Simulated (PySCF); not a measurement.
**triplet TiOF2: levels of theory compared**

Aim: a comparison of 6 runs (U-r2SCAN/cc-pVDZ, UBHLYP/cc-pVDZ, UM06-L/cc-pVDZ, UPBE/cc-pVDZ, USVWN5/cc-pVDZ, UTPSS/cc-pVDZ) of triplet TiOF2. The job is set up through a Python script.

The calculation is run with PySCF 2.14.0.

6 further runs of the same task are left out: 2 that didn't finish, 4 set aside as unsound or not needed.

### Step 1. The molecule

The species is TiOF2 (4 atoms), meant as a triplet with charge 0. As SMILES of the parent species, `[O]=[Ti]([F])[F]`. The shape comes from GFN2-xTB, which is rough for such elements, and wasn't checked as a minimum. That shape belongs to the parent species and isn't relaxed for this state.

Bond lengths: O1–Ti2 1.596 Å, Ti2–F3 1.722 Å, Ti2–F4 1.721 Å. Angles: O1–Ti2–F3 111.7°, O1–Ti2–F4 111.8°, F3–Ti2–F4 113.6°.

### Step 2. A single-point energy at U-r2SCAN/cc-pVDZ (run 1)

The input, calc.py:

```python
from pyscf import gto, dft

molecule = gto.M(
    atom='''
O      0.238219     0.958923     2.768921
Ti    -0.573589    -0.313902     0.156885
F      1.574917    -2.559653    -0.808878
F     -1.239547     1.914652    -2.116928
''',
    max_memory=1860,
    verbose=4,
    spin=2,
    unit='bohr',
    basis='cc-pvdz',
)

myscf = dft.UKS(molecule, xc='r2scan')
myscf.conv_tol = 1e-10
myscf.grids.level = 5
myscf.kernel()
if not myscf.converged:
    myscf = myscf.newton().run(myscf.mo_coeff, myscf.mo_occ)

e_tot = myscf.e_tot
print(f'total energy: {e_tot:.8f} hartree')
```

Started as:

```sh
OMP_NUM_THREADS=1 python calc.py
```

The program printed:

```text
PySCF version 2.14.0

[INPUT] num. atoms = 4
[INPUT] num. electrons = 48
[INPUT] charge = 0
[INPUT] spin (= nelec alpha-beta = 2S) = 2
[INPUT] symmetry False subgroup None
[INPUT] Mole.unit = bohr
[INPUT] Symbol           X                Y                Z      unit          X                Y                Z       unit  Magmom
[INPUT]  1 O      0.126060066008   0.507440198627   1.465249892038 AA    0.238219000000   0.958923000000   2.768921000000 Bohr   0.0
[INPUT]  2 Ti    -0.303530227234  -0.166109784862   0.083019966735 AA   -0.573589000000  -0.313902000000   0.156885000000 Bohr   0.0
[INPUT]  3 F      0.833410185490  -1.354510035463  -0.428039804015 AA    1.574917000000  -2.559653000000  -0.808878000000 Bohr   0.0
[INPUT]  4 F     -0.655940024264   1.013190205242  -1.120230054758 AA   -1.239547000000   1.914652000000  -2.116928000000 Bohr   0.0

nuclear repulsion = 222.651598083377
number of shells = 22
number of NR pGTOs = 200
number of NR cGTOs = 85
basis = cc-pvdz
ecp = {}

[... 47 lines left out ...]
[... the frontier-level lines of each cycle are left out ...]
[... 11 lines left out ...]
[... 11 lines left out ...]
[... 11 lines left out ...]
[... 11 lines left out ...]
[... 11 lines left out ...]
[... 11 lines left out ...]
[... 5 lines left out ...]

cycle= 16 E= -1124.32554266482  delta_E= -2.78e-10  |g|= 6.53e-06  |ddm|= 7.17e-05


cycle= 17 E= -1124.32554266493  delta_E= -1.09e-10  |g|= 5.59e-06  |ddm|= 3.18e-05


cycle= 18 E= -1124.32554266551  delta_E= -5.84e-10  |g|= 3.47e-06  |ddm|= 0.000217


cycle= 19 E= -1124.32554266558  delta_E= -7.41e-11  |g|= 4.64e-06  |ddm|= 4.99e-05


Extra cycle  E= -1124.32554266557  delta_E= 1.05e-11  |g|= 1.11e-05  |ddm|= 1.95e-05
converged SCF energy = -1124.32554266557  <S^2> = 2.0038893  2S+1 = 3.0025917
total energy: -1124.32554267 hartree
```

Run time: 32 s. Hardware: 1 thread of AMD EPYC 9R45 (Zen 5), shared host; peak memory 0.49 GiB.

### Step 3. A single-point energy at UBHLYP/cc-pVDZ (run 2)

The input, run.py:

```python
from pyscf import gto, dft

mol = gto.Mole()
mol.atom = '''
O      0.126060     0.507440     1.465250
Ti    -0.303530    -0.166110     0.083020
F      0.833410    -1.354510    -0.428040
F     -0.655940     1.013190    -1.120230
'''
mol.basis = 'cc-pvdz'
mol.charge = 0
mol.spin = 2
mol.max_memory = 1860
mol.verbose = 3
mol.build()

myscf = dft.UKS(mol)
myscf.xc = 'bhandhlyp'
myscf.grids.level = 5
myscf.conv_tol = 1e-10
myscf.kernel()
if not myscf.converged:
    myscf = myscf.newton().run(myscf.mo_coeff, myscf.mo_occ)

e_final = myscf.e_tot
print('E = %.10f Eh' % e_final)
```

Started as:

```sh
OMP_NUM_THREADS=1 python run.py
```

The program printed:

```text
WARN: HOMO -0.138429252738003 >= LUMO -0.504597891013431

converged SCF energy = -1124.3107324697  <S^2> = 2.0046315  2S+1 = 3.0030861
E = -1124.3107324697 Eh
```

Wall time 41 s (1 thread of AMD EPYC 9R45 (Zen 5), shared host); peak memory 0.44 GiB.

Runs 3 to 5 aren't shown in full; the table further down has their settings and results.

### Step 4. The energy at UTPSS/cc-pVDZ (run 6)

The input, calc.py:

```python
from pyscf import gto, dft

mol = gto.M(
    atom='O 0.126060 0.507440 1.465250; Ti -0.303530 -0.166110 0.083020; F 0.833410 -1.354510 -0.428040; F -0.655940 1.013190 -1.120230',
    max_memory=1860,
    verbose=4,
    spin=2,
    basis='cc-pvdz',
)

myscf = dft.UKS(mol, xc='tpss')
myscf.grids.level = 5
myscf.conv_tol = 1e-10
myscf.kernel()
if not myscf.converged:
    myscf = myscf.newton().run(myscf.mo_coeff, myscf.mo_occ)

e_tot = myscf.e_tot
print('Final energy', e_tot)
```

Started as:

```sh
OMP_NUM_THREADS=1 python calc.py
```

The program printed:

```text
PySCF version 2.14.0

[INPUT] num. atoms = 4
[INPUT] num. electrons = 48
[INPUT] charge = 0
[INPUT] spin (= nelec alpha-beta = 2S) = 2
[INPUT] symmetry False subgroup None
[INPUT] Mole.unit = angstrom
[INPUT] Symbol           X                Y                Z      unit          X                Y                Z       unit  Magmom
[INPUT]  1 O      0.126060000000   0.507440000000   1.465250000000 AA    0.238218875263   0.958922624649   2.768921204019 Bohr   0.0
[INPUT]  2 Ti    -0.303530000000  -0.166110000000   0.083020000000 AA   -0.573588570589  -0.313902406552   0.156885062861 Bohr   0.0
[INPUT]  3 F      0.833410000000  -1.354510000000  -0.428040000000 AA    1.574916649474  -2.559652932985  -0.808878370359 Bohr   0.0
[INPUT]  4 F     -0.655940000000   1.013190000000  -1.120230000000 AA   -1.239546954147   1.914651612148  -2.116927896522 Bohr   0.0

nuclear repulsion = 222.651612174616
number of shells = 22
number of NR pGTOs = 200
number of NR cGTOs = 85
basis = cc-pvdz
ecp = {}

[... 35 lines left out ...]
[... the frontier-level lines of each cycle are left out ...]
[... 11 lines left out ...]
[... 11 lines left out ...]
[... 11 lines left out ...]
[... 11 lines left out ...]
[... 11 lines left out ...]
[... 5 lines left out ...]

cycle= 12 E= -1124.52985373535  delta_E= -3.72e-09  |g|= 3.08e-05  |ddm|= 0.000384


cycle= 13 E= -1124.52985373602  delta_E= -6.75e-10  |g|= 1.7e-05  |ddm|= 0.000193


cycle= 14 E= -1124.52985373619  delta_E= -1.63e-10  |g|= 9.94e-06  |ddm|= 0.000138


cycle= 15 E= -1124.52985373629  delta_E= -9.91e-11  |g|= 6.01e-06  |ddm|= 6.04e-05


Extra cycle  E= -1124.52985373621  delta_E= 7.59e-11  |g|= 1.71e-05  |ddm|= 3.14e-05
converged SCF energy = -1124.52985373621  <S^2> = 2.0029455  2S+1 = 3.001963
Final energy -1124.5298537362096
```

Wall time 27 s (1 thread of AMD EPYC 9R45 (Zen 5), shared host); peak memory 0.49 GiB.

### Step 5. All runs side by side

| run | level | energy (Eh) | dipole moment (D) | HOMO energy (eV) | ⟨S²⟩ | wall time |
| --- | --- | --- | --- | --- | --- | --- |
| 1 | U-r2SCAN/cc-pVDZ | -1124.325543 | 1.29 | -4.72 | 2.004 | 32 s |
| 2 | UBHLYP/cc-pVDZ | -1124.310732 | 2.44 | -8.17 | 2.005 | 41 s |
| 3 | UM06-L/cc-pVDZ | -1124.403533 | 1.42 | -4.26 | 2.005 | 43 s |
| 4 | UPBE/cc-pVDZ | -1123.987160 | 0.89 | -4.28 | 2.002 | 16 s |
| 5 | USVWN5/cc-pVDZ | -1120.646968 | 0.82 | -4.32 | 2.002 | 11 s |
| 6 | UTPSS/cc-pVDZ | -1124.529854 | 1.12 | -4.40 | 2.003 | 27 s |

### Step 6. What came out

```
                                 quantity           value
                      run 6: total energy  -1124.52985 Eh
                     run 6: dipole moment          1.12 D
run 6: HOMO energy (highest over α and β)        -4.40 eV
                              run 6: ⟨S²⟩           2.003
```

**Reading.** The dipole moment (its size) runs from 0.82 D (USVWN5/cc-pVDZ) to 2.44 D (UBHLYP/cc-pVDZ). Totals of different functionals can't be ranked against each other. All runs together took 2.8 min, the longest 43 s.
